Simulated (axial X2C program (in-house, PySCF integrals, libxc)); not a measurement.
**BiRh: properties at the nuclei**

Wanted for BiRh: properties at the nuclei, at the two-component level.

Method: two-component X2C with atomic mean-field terms, Bi dyall-cv3z, Rh dyall-cv3z; program: an in-house X2C program for linear molecules on PySCF integrals.

All values are calculated.

### 1 Input

Input file task.json:

```json
{"zs": [83, 45], "q": 0, "bas": ["dyall-cv3z", "dyall-cv3z"], "r0": 2.76, "levels": ["PBE0", "HF", "B3LYP", "LDA", "PBE"], "nst": 2}
```

Keys: zs atomic numbers; q charge; bas basis sets; r0 starting distance in Å; levels methods (HF also brings MP2); nst determinants followed.

Command:

```bash
> python soeom.py task.json out
```

Nuclei are Gaussian, cores are contracted, and the Gaunt term is on.

### 2 Expectation values, lowest determinant

R = 2.559 Å. State: Ω = 2 (unpaired: ω = -1/2, ω = 5/2).

Output of the PBE0 run:

```text
two-component X2C + atomic mean field  PBE0
basis functions 305  fitting functions 1529  grid points 5804
iter        total energy     max residual
   1     -26324.404114823     5.45e-05
   2     -26324.404114825     1.20e-05
   3     -26324.404114826     1.51e-05
   4     -26324.404114826     1.46e-05
   5     -26324.404114827     1.42e-06
converged
one-electron -37560.10576887  Coulomb 11030.08284970  exact exchange -133.73679492  xc functional -409.49423295  nuclear repulsion 772.36298663  atomic mean-field constant -23.51315441
```

The highest occupied spinor is 52% Bi p, 29% Rh s, 14% Rh d.

| level | Eeff magnitude (GV/cm) | Ws magnitude Bi (kHz) | A∥/gI Bi (MHz) | qzz Bi (a.u.) | A∥/gI Rh (MHz) | qzz Rh (a.u.) | μ (D) |
| --- | --- | --- | --- | --- | --- | --- | --- |
| PBE0 | 12.8 | 7.97 | -762 | -8.77 | 123 | -2.07 | 0.33 |
| HF | 19.8 | 13.7 | -374 | -0.68 | -155 | -2.18 | 4.20 |
| B3LYP | 14.4 | 8.97 | -757 | -7.91 | 89.4 | -1.89 | 0.00 |
| LDA | 21.9 | 13.4 | -1010 | -7.55 | 147 | -1.49 | -0.39 |
| PBE | 19.4 | 11.8 | -1030 | -7.95 | 194 | -1.62 | -0.24 |

Eeff is the effective electric field on the electron dipole moment in this Ω state and Ws the scalar–pseudoscalar constant (defined with the proton number Z and per Ω); A∥ is the parallel hyperfine constant, which follows by multiplying with the nuclear g factor gI = μI/(I μN); qzz is the electric field gradient, eQq0 = 234.96 MHz × Q/barn × qzz; μ is positive if Rh is the positive end. The operators were transformed with the bare-nucleus X2C matrices.

### 3 Expectation values, a higher determinant

R = 2.559 Å. State: Ω = 4 (unpaired: ω = 3/2, ω = 5/2), 0.17 eV above the lowest in the PBE0 search for states (made at or near this distance, with looser thresholds).

Output of the PBE0 run:

```text
two-component X2C + atomic mean field  PBE0
basis functions 305  fitting functions 1529  grid points 5804
iter        total energy     max residual
   1     -26324.397983128     3.23e-05
   2     -26324.397983129     3.90e-06
converged
one-electron -37560.58983244  Coulomb 11030.62847880  exact exchange -133.75796846  xc functional -409.52849324  nuclear repulsion 772.36298663  atomic mean-field constant -23.51315441
```

The highest occupied spinor is 75% Bi p, 11% Rh p, 11% Rh d.

| level | Eeff magnitude (GV/cm) | Ws magnitude Bi (kHz) | A∥/gI Bi (MHz) | qzz Bi (a.u.) | A∥/gI Rh (MHz) | qzz Rh (a.u.) | μ (D) |
| --- | --- | --- | --- | --- | --- | --- | --- |
| PBE0 | 32.8 | 9.11 | -677 | -3.23 | 551 | -1.48 | 1.84 |
| HF | 44.4 | 14.1 | -843 | -10.14 | 148 | -0.75 | 4.62 |
| B3LYP | 27.8 | 7.49 | -482 | -2.65 | 594 | -1.68 | 1.48 |
| LDA | 17.3 | 4.23 | -376 | -3.07 | 643 | -1.60 | 1.09 |
| PBE | 23.2 | 6.06 | -534 | -2.22 | 657 | -1.55 | 1.31 |

### 4 Outcome

| quantity | value |
| --- | --- |
| lowest state | Ω = 2 (unpaired: ω = -1/2, ω = 5/2) |
| Eeff magnitude (GV/cm), PBE0 | 12.8 |
| Ws magnitude Bi (kHz), PBE0 | 7.97 |
| A∥/gI Bi (MHz), PBE0 | -762 |
| qzz Bi (a.u.), PBE0 | -8.77 |
| higher state | Ω = 4 (unpaired: ω = 3/2, ω = 5/2) |
| Eeff magnitude (GV/cm), PBE0, higher state | 32.8 |
| Ws magnitude Bi (kHz), PBE0, higher state | 9.11 |
| A∥/gI Bi (MHz), PBE0, higher state | -677 |
| qzz Bi (a.u.), PBE0, higher state | -3.23 |

In words: In the first state, the effective field runs from 12.8 to 21.9 GV/cm over the mean-field levels. The expectation values come from single determinants. Eeff is the effective electric field on the electron dipole moment in this Ω state and Ws the scalar–pseudoscalar constant (defined with the proton number Z and per Ω); A∥ is the parallel hyperfine constant, which follows by multiplying with the nuclear g factor gI = μI/(I μN); qzz is the electric field gradient, eQq0 = 234.96 MHz × Q/barn × qzz; μ is positive if Rh is the positive end. The operators were transformed with the bare-nucleus X2C matrices.

Time and hardware: of two timed runs behind this (inputs of 2 atoms), the shorter took 11 s of wall time and the longer 14 s, on one thread of Arm Neoverse V2. The hosts were shared, so the times are rough.
